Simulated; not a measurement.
# ZnSi3N: a closer look at a trial structure

The task, for ZnSi3N: see whether it has a gap, which orbitals make up the states near it and how charge is shared.

Program: an electronic-structure code. Level of theory: DFT PBE, scalar-relativistic, plane waves, PAW. These are calculated values, not measurements.

1 further run of the same task is left out (set aside as unsound or not needed).

## 1. Starting point

The structure is orthorhombic, space group Pmmm (No. 47). The conventional cell has a = 2.531 Å, b = 3.479 Å, c = 10.475 Å, α = 90.00°, β = 90.00°, γ = 90.00°. Around Zn (site symmetry mmm) lie 2 N at 1.74 Å. Si (site symmetry mm2) has 3 Si at 2.36 to 2.53 Å as nearest neighbours. Si (site symmetry mmm) has 4 Si at 2.36 to 2.53 Å as nearest neighbours. Around N (site symmetry mmm) lie 2 Zn at 1.74 Å.

As a file:

```
CELL_PARAMETERS angstrom
2.53077 0.00000 0.00000
0.00000 3.47895 0.00000
0.00000 0.00000 10.47512
ATOMIC_POSITIONS crystal
Zn 0.00000 0.00000 0.50000
Si 0.00000 0.00000 0.22568
Si 0.00000 0.00000 0.77432
Si 0.00000 0.00000 0.00000
N 0.00000 0.50000 0.50000
```

It is the end of an earlier relaxation with the same method, from a generated guess; it needn't be the stable form of this composition. At a tolerance of 0.05 Å it has space group Pmmm (No. 47); it has 18.45 Å³/atom, an uncorrected energy of +1.10 eV/atom over the elements.

## 2. Static run: bands, density of states and charges

Contents of input.yaml:

```yaml
crystal:
  lattice:
    - [2.5307725119, 0.0, 0.0]
    - [0.0, 3.4789463933, 0.0]
    - [0.0, 0.0, 10.4751152832]
  atoms:
    - { symbol: Zn, position: [0.0, 0.0, 0.5] }
    - { symbol: Si, position: [0.0, 0.0, 0.2256761895] }
    - { symbol: Si, position: [0.0, 0.0, 0.7743238105] }
    - { symbol: Si, position: [0.0, 0.0, 0.0] }
    - { symbol: "N", position: [0.0, 0.5, 0.5] }
basis:
  ecutwfc: 420
kpoints:
  mp_grid: { grid: [14, 12, 4] }
  band_path:
    path:
      - [[0.0, 0.0, 0.0], [0.5, 0.0, 0.0], [0.5, 0.5, 0.0], [0.0, 0.5, 0.0], [0.0, 0.0, 0.0], [0.0, 0.0, 0.5], [0.5, 0.0, 0.5], [0.5, 0.5, 0.5], [0.0, 0.5, 0.5], [0.0, 0.0, 0.5]]
      - [[0.5, 0.0, 0.0], [0.5, 0.0, 0.5]]
      - [[0.0, 0.5, 0.0], [0.0, 0.5, 0.5]]
      - [[0.5, 0.5, 0.0], [0.5, 0.5, 0.5]]
    npoints: 14
hamiltonian:
  xc: pbe
scf:
  occupations: { method: gaussian, width: 0.1 }
  n_extra_bands: 12
output:
  forces: true
  stress: true
  eigenvalues: true
  populations: true
  dos: { projected: true, de: 0.02, nscf_kmesh: { grid: [17, 15, 5] } }
  bader: true
```

Launch:

```console
> dft run input.yaml --threads 1 --pin off --max-ram 2560MiB --backend cpu --events-out ev --progress --plain --runs-dir out
```

Log:

```text
Warning: RAYON_NUM_THREADS=1 ignored (pool sized by the plan → 1); use --threads N
scf.n_extra_bands = 12 over 15 filled bands (N_el = 29.0): the run solves 27 bands
Engine: dft, x86_64-unknown-linux-gnu
Pseudopotentials: kind: paw
Pseudopotential: Zn, paw, valence charge 12, recommended cutoff 420 eV (normal), Zn.paw
Pseudopotential: Si, paw, valence charge 4, recommended cutoff 420 eV (normal), Si.paw
Pseudopotential: N, paw, valence charge 5, recommended cutoff 420 eV (normal), N.paw
Functional definition: PBE
  parameter kappa = 0.804
  parameter beta = 0.06672455060314922
  exchange = pbe_x(kappa = kappa, mu = beta*pi^2/3)
  correlation = pbe_c(beta = beta)
Crystal: 5 atoms, lattice volume = 92.227 Å³
Basis set: ecut = 420 eV, 1793 PW (Γ), exchange–correlation on 36×48×144 points (8 copies of the dense FFT grid, shifted against one another)
Bands: 27, of which v1, the nominal top of the filled ones, is band 15 counted from 1 (14 counted from 0)
Symmetry: 8 space group operations
Space group: Pmmm (ITA 47), of the structure as read, at distance tolerance 4.5e-5 Å
k-points: 168 of 672
Non-local potential: Zn, projectors of the file, l = 0: 2, l = 1: 2, l = 2: 3, l = 3: 1
Non-local potential: Si, projectors of the file, l = 0: 2, l = 1: 2, l = 2: 2
Non-local potential: N, projectors of the file, l = 0: 2, l = 1: 2, l = 2: 1
PAW form: soft (Blöchl's): semilocal exchange-correlation on the pseudo side does not see the compensation charge
PAW one-centre angular grid: Zn, 590 points (default); XC on 64 Gauss nodes
PAW one-centre angular grid: Si, 110 points (default); XC on 64 Gauss nodes
PAW one-centre angular grid: N, 110 points (default); XC on 64 Gauss nodes
Initial density: superposition of atomic densities (neutral atoms: chi_scale 0, normalization atom), corrected by the library's trained network
Initial wavefunctions: pseudopotential atomic-orbital guess
Functional: x = pbe(κ = 0.804, μ = 0.2195149727645171), c = pbe(β = 0.06672455060314922)
SCF iter   1: F=—  HF=-5604.978991 eV  |F-HF|=—  |Δ(HF+E_count)|=         —  Δρ=6.72e-3  dr2=1.79e-2  ethr=1.77e-3  ⟨swp⟩=5.9  Hψ=23964  notcnv=0  defer=318
preconditioner: auto → Kerker (q_TF=auto, 2.250 Å⁻¹)  [metal: Δε(μ)=0.014 eV  Ē_g=11.594 eV  σ=0.100 eV  W_gap=0.08  n_scr=16 (ndim 8)  ℏωp=20.8 eV  f_vac=0.000  D(μ)=2.50/eV (n_scr^D=16)]
SCF iter   2: F=—  HF=-5604.976889 eV  |F-HF|=—  |Δ(HF+E_count)|=   2.10e-3  Δρ=3.34e-3  dr2=6.85e-3  ethr=6.17e-5  ⟨swp⟩=1.0  Hψ=5893  notcnv=0  defer=367
SCF iter   3: F=—  HF=-5604.975863 eV  |F-HF|=—  |Δ(HF+E_count)|=   1.03e-3  Δρ=4.62e-4  dr2=2.05e-4  ethr=2.36e-5  ⟨swp⟩=2.2  Hψ=5625  notcnv=0  defer=367
SCF iter   4: F=—  HF=-5604.975866 eV  |F-HF|=—  |Δ(HF+E_count)|=   2.61e-6  Δρ=1.74e-4  dr2=7.51e-5  ethr=7.07e-7  ⟨swp⟩=2.1  Hψ=5801  notcnv=0  defer=367
SCF iter   5: F=—  HF=-5604.976482 eV  |F-HF|=—  |Δ(HF+E_count)|=   6.16e-4  Δρ=1.45e-4  dr2=1.81e-5  ethr=2.59e-7  ⟨swp⟩=2.8  Hψ=6604  notcnv=0  defer=367
SCF iter   6: F=—  HF=-5604.976477 eV  |F-HF|=—  |Δ(HF+E_count)|=   4.72e-6  Δρ=5.41e-5  dr2=8.51e-6  ethr=6.24e-8  ⟨swp⟩=2.0  Hψ=5115  notcnv=0  defer=367
SCF iter   7: F=—  HF=-5604.976477 eV  |F-HF|=—  |Δ(HF+E_count)|=   1.56e-7  Δρ=1.23e-5  dr2=3.34e-7  ethr=2.93e-8  ⟨swp⟩=1.9  Hψ=5079  notcnv=0  defer=367
SCF iter   8: F=-5604.976477 eV  HF=-5604.976477 eV  |F-HF|=2.13e-8  |Δ(HF+E_count)|=   2.64e-8  Δρ=3.46e-6  dr2=3.23e-8  ethr=3.45e-10  ⟨swp⟩=9.9  Hψ=22410  notcnv=0
SCF 1 converged in 8 iterations: F = -5604.976477 eV  dr2 = 3.23e-8
NSCF: frozen V_eff on 172 k-points
NSCF: frozen V_eff on 216 k-points
SCF converged after 8 iterations
Free energy (F): -5604.976477 eV
Harris-Foulkes:  -5604.976477 eV  (|F-HF|=2.13e-8)
Internal energy: -5604.963947 eV  (E = F + TS)
E sigma→0 (E₀):  -5604.970212 eV
Entropy (-TS):   -0.012530 eV (-2.506 meV/atom)
Fermi energy:    5.969687 eV
--- Per-component energies (eV) ---
  E_band       = -4.498068
  E_kinetic    = 370.246640
  E_local      = -3916.176939  (includes V_loc(G=0)·N_el)
  E_nonlocal   = 731.995835
  E_hartree    = 1740.989672
  E_xc         = -359.232904
  E_vxc        = -263.503312  (∫ρ·V_xc dr)
  E_paw        = -3484.239668  (= ΣΔE_a)
  E_vpaw       = -409.049709  (= ΣTr[D̂ρ^β])
  E_aug_tail   = -0.000231  (compensation charges beyond the density's cutoff)
  E_ewald      = -688.546351
  E_smearing   = -0.012530  (= −TS)
  E_closure    = -0.000000  (closes the sum)
  Σ components = -5604.976477   (vs F -5604.976477, Δ=0.00e0)
--- Forces (eV/Å), atoms counted from 1 ---
  atom   1  Zn    -0.00000000    -0.00000000     0.00000000
  atom   2  Si    -0.00000000     0.00000000    -0.00261874
  atom   3  Si     0.00000000    -0.00000000     0.00261874
  atom   4  Si     0.00000000    -0.00000000     0.00000000
  atom   5  N      0.00000000     0.00000000     0.00000000
  max |Σ_I F_I| component: 4.34e-19 eV/Å
--- Stress (GPa, compression-positive) ---
       -0.040645       0.000000       0.000000
        0.000000      -0.009051       0.000000
        0.000000       0.000000      -0.036454
  P = ⅓ Tr σ = -0.0287 GPa (-0.287 kbar)
--- Band table (eV; the first three rows and the last of 168) ---
  k-point 0: bands = ["-9.7473", "-5.5009", "-4.0676", "-2.3622", "-2.0924", "-1.4589", "-1.2225", "-1.1809", "-0.5411", "0.9717", "1.6810", "4.2443", "5.3882", "6.2703", "6.9542", "7.5121", "8.7023", "9.4197", "9.7920", "10.2882", "11.9046", "13.5071", "14.5220", "14.9540", "15.2177", "16.1434", "16.3339"]
  k-point 1: bands = ["-9.7473", "-5.5054", "-4.0669", "-2.3278", "-2.0000", "-1.4589", "-1.2225", "-1.1809", "-0.9088", "1.4937", "1.6810", "3.5607", "6.0268", "6.2642", "6.9539", "7.5310", "8.0322", "9.3946", "9.9139", "11.0143", "11.7932", "13.6783", "14.1573", "14.6089", "14.9547", "16.1398", "16.8731"]
  k-point 2: bands = ["-9.7472", "-5.5097", "-4.0662", "-2.3048", "-1.8114", "-1.4589", "-1.2871", "-1.2225", "-1.1809", "1.6809", "2.3287", "2.6589", "6.2583", "6.8284", "6.9539", "7.2089", "7.5503", "9.3694", "9.9576", "11.5881", "12.2661", "12.8507", "13.8585", "14.7041", "14.9553", "16.1362", "17.1265"]
  k-point 167: bands = ["-6.9539", "-3.3739", "-2.5767", "-1.7826", "-1.7681", "-1.2657", "0.3007", "1.6236", "1.7628", "2.7933", "3.3977", "3.6789", "4.6749", "4.7312", "5.3022", "6.0118", "6.8486", "6.9831", "7.3317", "8.8188", "9.0727", "10.2092", "10.6380", "11.2314", "11.9403", "13.2948", "13.8621"]
--- Löwdin populations: 5 sites ---
  site symbol       q [e]
     0     Zn     10.6061
     1     Si      3.9944
     2     Si      3.9944
     3     Si      3.9537
     4      N      6.1262
  spilling = 0.011212 (of n_electrons = 29.000000)
--- Bader charges: 5 sites ---
  site symbol  charge [e]  shift [e]
     0     Zn      0.8813     0.0219
     1     Si      0.1066     0.0022
     2     Si      0.1066     0.0022
     3     Si     -0.1331     0.0044
     4      N     -0.9613     0.0219
  estimated error of the sums over rays = 4.5e-4 e
```

Wall time 82 s (1 thread of Intel Xeon at 2.70GHz, shared host); peak memory 0.66 GiB.

By site:

```csv
atom,Löwdin electrons,Bader charge (e),Bader volume (Å³)
Zn1,10.61,+0.88,11.9
Si2,3.99,+0.11,22.4
Si3,3.99,+0.11,22.4
Si4,3.95,-0.13,21.4
N5,6.13,-0.96,14.1
```

The Löwdin counts miss 0.33 of the 29 electrons, which the atomic orbitals do not span, so they are no charges.

bands.tsv at the labelled points (eV, zero at the Fermi level; the bands nearest the Fermi level):

```
point  band 12  band 13  band 14  band 15  band 16  band 17  band 18  band 19
    Γ    -1.73    -0.58     0.30     0.98     1.54     2.73     3.45     3.82
    X    -3.12    -2.11    -2.07    -1.92     0.85     3.52     3.85     3.88
    S    -2.29    -1.49    -0.43    -0.39    -0.23     0.30     1.25     1.33
    Y    -3.52    -3.38    -1.16    -0.98     1.53     1.75     2.90     4.50
    Γ    -1.73    -0.58     0.30     0.98     1.54     2.73     3.45     3.82
    Z    -3.31     0.29     0.86     0.98     1.24     1.58     3.40     3.99
    U    -3.12    -3.08    -2.01    -0.59    -0.02     3.31     3.88     4.35
    R    -2.29    -1.29    -1.24    -0.67     0.04     0.88     1.01     1.36
    T    -3.18    -2.27    -1.97    -0.22    -0.14     1.75     3.79     5.31
    Z    -3.31     0.29     0.86     0.98     1.24     1.58     3.40     3.99
    X    -3.12    -2.11    -2.07    -1.92     0.85     3.52     3.85     3.88
    U    -3.12    -3.08    -2.01    -0.59    -0.02     3.31     3.88     4.35
    Y    -3.52    -3.38    -1.16    -0.98     1.53     1.75     2.90     4.50
    T    -3.18    -2.27    -1.97    -0.22    -0.14     1.75     3.79     5.31
    S    -2.29    -1.49    -0.43    -0.39    -0.23     0.30     1.25     1.33
    R    -2.29    -1.29    -1.24    -0.67     0.04     0.88     1.01     1.36
```

Counts of states by energy window (eV from the Fermi level), total and by projection:

| from | to | total | Zn 3d | Si 3s | Si 3p | N 2p |
| --- | --- | --- | --- | --- | --- | --- |
| -8 | -7 | 8.32 | 6.99 | 0.56 | 0.39 | 0.25 |
| -7 | -6 | 1.55 | 0.40 | 0.58 | 0.36 | 0.09 |
| -6 | -5 | 1.21 | 0.11 | 0.39 | 0.35 | 0.20 |
| -5 | -4 | 1.72 | 0.08 | 0.25 | 0.68 | 0.55 |
| -4 | -3 | 2.06 | 0.09 | 0.23 | 1.06 | 0.57 |
| -3 | -2 | 2.46 | 0.12 | 0.21 | 1.29 | 0.72 |
| -2 | -1 | 2.71 | 0.08 | 0.16 | 1.46 | 0.92 |
| -1 | 0 | 2.21 | 0.05 | 0.18 | 1.23 | 0.64 |
| 0 | 1 | 2.86 | 0.04 | 0.28 | 1.73 | 0.65 |
| 1 | 2 | 2.27 | 0.03 | 0.19 | 1.43 | 0.39 |
| 2 | 3 | 1.76 | 0.02 | 0.13 | 1.08 | 0.09 |
| 3 | 4 | 2.09 | 0.02 | 0.16 | 1.04 | 0.11 |
| 4 | 5 | 2.24 | 0.02 | 0.21 | 0.77 | 0.09 |
| 5 | 6 | 2.28 | 0.01 | 0.17 | 0.61 | 0.07 |

Below -8 eV lie 7 or so more states.

## 3. Variant: ecutrho_ratio 8

Contents of input.yaml:

```yaml
crystal:
  lattice:
    - [2.5307725119, 0.0, 0.0]
    - [0.0, 3.4789463933, 0.0]
    - [0.0, 0.0, 10.4751152832]
  atoms:
    - { symbol: Zn, position: [0.0, 0.0, 0.5] }
    - { symbol: Si, position: [0.0, 0.0, 0.2256761895] }
    - { symbol: Si, position: [0.0, 0.0, 0.7743238105] }
    - { symbol: Si, position: [0.0, 0.0, 0.0] }
    - { symbol: "N", position: [0.0, 0.5, 0.5] }
basis:
  ecutwfc: 420
  ecutrho_ratio: 8
kpoints:
  mp_grid: { grid: [14, 12, 4] }
hamiltonian:
  xc: pbe
scf:
  occupations: { method: gaussian, width: 0.1 }
output:
  forces: true
  eigenvalues: true
  stress: true
```

Launch:

```console
> dft run input.yaml --threads 1 --pin off --max-ram 2560MiB --backend cpu --events-out ev --progress --plain --runs-dir out
```

Log:

```text
Warning: RAYON_NUM_THREADS=1 ignored (pool sized by the plan → 1); use --threads N
Engine: dft, x86_64-unknown-linux-gnu
Pseudopotentials: kind: paw
Pseudopotential: Zn, paw, valence charge 12, recommended cutoff 420 eV (normal), Zn.paw
Pseudopotential: Si, paw, valence charge 4, recommended cutoff 420 eV (normal), Si.paw
Pseudopotential: N, paw, valence charge 5, recommended cutoff 420 eV (normal), N.paw
Functional definition: PBE
  parameter kappa = 0.804
  parameter beta = 0.06672455060314922
  exchange = pbe_x(kappa = kappa, mu = beta*pi^2/3)
  correlation = pbe_c(beta = beta)
Crystal: 5 atoms, lattice volume = 92.227 Å³
Basis set: ecut = 420 eV, 1793 PW (Γ), exchange–correlation on 48×72×200 points (8 copies of the dense FFT grid, shifted against one another)
Bands: 20, of which v1, the nominal top of the filled ones, is band 15 counted from 1 (14 counted from 0)
Symmetry: 8 space group operations
Space group: Pmmm (ITA 47), of the structure as read, at distance tolerance 4.5e-5 Å
k-points: 168 of 672
Non-local potential: Zn, projectors of the file, l = 0: 2, l = 1: 2, l = 2: 3, l = 3: 1
Non-local potential: Si, projectors of the file, l = 0: 2, l = 1: 2, l = 2: 2
Non-local potential: N, projectors of the file, l = 0: 2, l = 1: 2, l = 2: 1
PAW form: soft (Blöchl's): semilocal exchange-correlation on the pseudo side does not see the compensation charge
PAW one-centre angular grid: Zn, 590 points (default); XC on 64 Gauss nodes
PAW one-centre angular grid: Si, 110 points (default); XC on 64 Gauss nodes
PAW one-centre angular grid: N, 110 points (default); XC on 64 Gauss nodes
Initial density: superposition of atomic densities (neutral atoms: chi_scale 0, normalization atom), corrected by the library's trained network
Initial wavefunctions: pseudopotential atomic-orbital guess
Functional: x = pbe(κ = 0.804, μ = 0.2195149727645171), c = pbe(β = 0.06672455060314922)
SCF iter   1: F=—  HF=-5604.979776 eV  |F-HF|=—  |Δ(HF+E_count)|=         —  Δρ=6.74e-3  dr2=1.85e-2  ethr=1.77e-3  ⟨swp⟩=6.3  Hψ=18586  notcnv=0
preconditioner: auto → Kerker (q_TF=auto, 2.250 Å⁻¹)  [metal: Δε(μ)=0.014 eV  Ē_g=8.574 eV  σ=0.100 eV  W_gap=0.08  n_scr=16 (ndim 8)  ℏωp=20.8 eV  f_vac=0.000  D(μ)=2.50/eV (n_scr^D=16)]
SCF iter   2: F=—  HF=-5604.977450 eV  |F-HF|=—  |Δ(HF+E_count)|=   2.33e-3  Δρ=3.32e-3  dr2=6.52e-3  ethr=6.38e-5  ⟨swp⟩=1.0  Hψ=4795  notcnv=0
SCF iter   3: F=—  HF=-5604.976463 eV  |F-HF|=—  |Δ(HF+E_count)|=   9.87e-4  Δρ=4.63e-4  dr2=2.09e-4  ethr=2.25e-5  ⟨swp⟩=2.4  Hψ=5605  notcnv=0
SCF iter   4: F=—  HF=-5604.976465 eV  |F-HF|=—  |Δ(HF+E_count)|=   1.50e-6  Δρ=1.70e-4  dr2=7.67e-5  ethr=7.21e-7  ⟨swp⟩=2.0  Hψ=5543  notcnv=0
SCF iter   5: F=—  HF=-5604.976483 eV  |F-HF|=—  |Δ(HF+E_count)|=   1.84e-5  Δρ=1.42e-4  dr2=1.98e-5  ethr=2.64e-7  ⟨swp⟩=2.7  Hψ=5723  notcnv=0
SCF iter   6: F=—  HF=-5604.976479 eV  |F-HF|=—  |Δ(HF+E_count)|=   3.60e-6  Δρ=5.74e-5  dr2=9.97e-6  ethr=6.82e-8  ⟨swp⟩=2.0  Hψ=4735  notcnv=0
SCF iter   7: F=—  HF=-5604.976479 eV  |F-HF|=—  |Δ(HF+E_count)|=   4.34e-7  Δρ=1.22e-5  dr2=2.81e-7  ethr=3.44e-8  ⟨swp⟩=2.5  Hψ=5039  notcnv=0
SCF iter   8: F=-5604.976479 eV  HF=-5604.976479 eV  |F-HF|=2.80e-8  |Δ(HF+E_count)|=   2.78e-8  Δρ=4.19e-6  dr2=4.14e-8  ethr=3.45e-10  ⟨swp⟩=6.7  Hψ=13886  notcnv=0
the search or the solves at the SCF's close seem to have found levels that the self-consistency loop had missed (the run counts 1). By its estimate they hold under 1e-12 electrons; where the run keeps them, the occupations were computed again with them
SCF 1 converged in 8 iterations: F = -5604.976479 eV  dr2 = 4.14e-8
SCF converged after 8 iterations
Free energy (F): -5604.976479 eV
Harris-Foulkes:  -5604.976479 eV  (|F-HF|=2.80e-8)
Internal energy: -5604.963948 eV  (E = F + TS)
E sigma→0 (E₀):  -5604.970214 eV
Entropy (-TS):   -0.012530 eV (-2.506 meV/atom)
Fermi energy:    5.969688 eV
--- Per-component energies (eV) ---
  E_band       = -4.497862
  E_kinetic    = 370.246478
  E_local      = -3916.175346  (includes V_loc(G=0)·N_el)
  E_nonlocal   = 731.995607
  E_hartree    = 1740.988033
  E_xc         = -359.232915
  E_vxc        = -263.503295  (∫ρ·V_xc dr)
  E_paw        = -3484.239474  (= ΣΔE_a)
  E_vpaw       = -409.049480  (= ΣTr[D̂ρ^β])
  E_aug_tail   = 0.000019  (compensation charges beyond the density's cutoff)
  E_ewald      = -688.546351
  E_smearing   = -0.012530  (= −TS)
  E_closure    = -0.000000  (closes the sum)
  Σ components = -5604.976479   (vs F -5604.976479, Δ=0.00e0)
--- Forces (eV/Å), atoms counted from 1 ---
  atom   1  Zn     0.00000000     0.00000000     0.00000000
  atom   2  Si    -0.00000000     0.00000000    -0.00261793
  atom   3  Si     0.00000000    -0.00000000     0.00261793
  atom   4  Si     0.00000000     0.00000000     0.00000000
  atom   5  N      0.00000000     0.00000000     0.00000000
  max |Σ_I F_I| component: 4.34e-19 eV/Å
--- Stress (GPa, compression-positive) ---
       -0.040669       0.000000       0.000000
        0.000000      -0.009022       0.000000
        0.000000       0.000000      -0.036499
  P = ⅓ Tr σ = -0.0287 GPa (-0.287 kbar)
--- Band table (eV; the first three rows and the last of 168) ---
  k-point 0: bands = ["-9.7473", "-5.5009", "-4.0676", "-2.3622", "-2.0924", "-1.4589", "-1.2225", "-1.1809", "-0.5411", "0.9717", "1.6810", "4.2443", "5.3882", "6.2703", "6.9542", "7.5121", "8.7023", "9.4197", "9.7920", "10.2882"]
  k-point 1: bands = ["-9.7473", "-5.5054", "-4.0669", "-2.3278", "-2.0000", "-1.4589", "-1.2225", "-1.1809", "-0.9088", "1.4937", "1.6810", "3.5607", "6.0268", "6.2642", "6.9539", "7.5310", "8.0322", "9.3946", "9.9139", "11.0143"]
  k-point 2: bands = ["-9.7472", "-5.5097", "-4.0662", "-2.3048", "-1.8114", "-1.4589", "-1.2870", "-1.2225", "-1.1809", "1.6809", "2.3287", "2.6589", "6.2583", "6.8284", "6.9539", "7.2089", "7.5503", "9.3694", "9.9576", "11.5881"]
  k-point 167: bands = ["-6.9539", "-3.3739", "-2.5766", "-1.7826", "-1.7681", "-1.2657", "0.3007", "1.6236", "1.7628", "2.7933", "3.3977", "3.6789", "4.6749", "4.7312", "5.3022", "6.0118", "6.8486", "6.9831", "7.3317", "8.8188"]
```

It took 25 s on 1 thread of Intel Xeon at 2.70GHz, shared host; peak memory 0.62 GiB.

```csv
run,ending,energy change,pressure (GPa),gap (eV),force (eV/Å),cycles,time
step 2,converged,0,0.0,0.00,0.00,8,82 s
variant,converged,0.0 meV/atom,0.0,0.00,0.00,8,25 s
```

Changing the numerical grids hardly moves the energy: 0.0 meV/atom.

## 4. Outcome

| quantity | value |
| --- | --- |
| gap | none (metal) |
| states at the Fermi level | 2.51 per eV per cell |
| Bader charges | Zn +0.88, Si -0.13 to +0.11, N -0.96 e |

Bands cross the Fermi level: a metal at this level of theory. Of the projected weight within 0.25 eV of the Fermi level, the largest part is Si 3p (66 %) and N 2p (20 %). Bader charges reach 1.0 e, so charge transfer in this metal is moderate. Spin polarisation is off in the runs that give these values; a magnetic solution could lie lower.
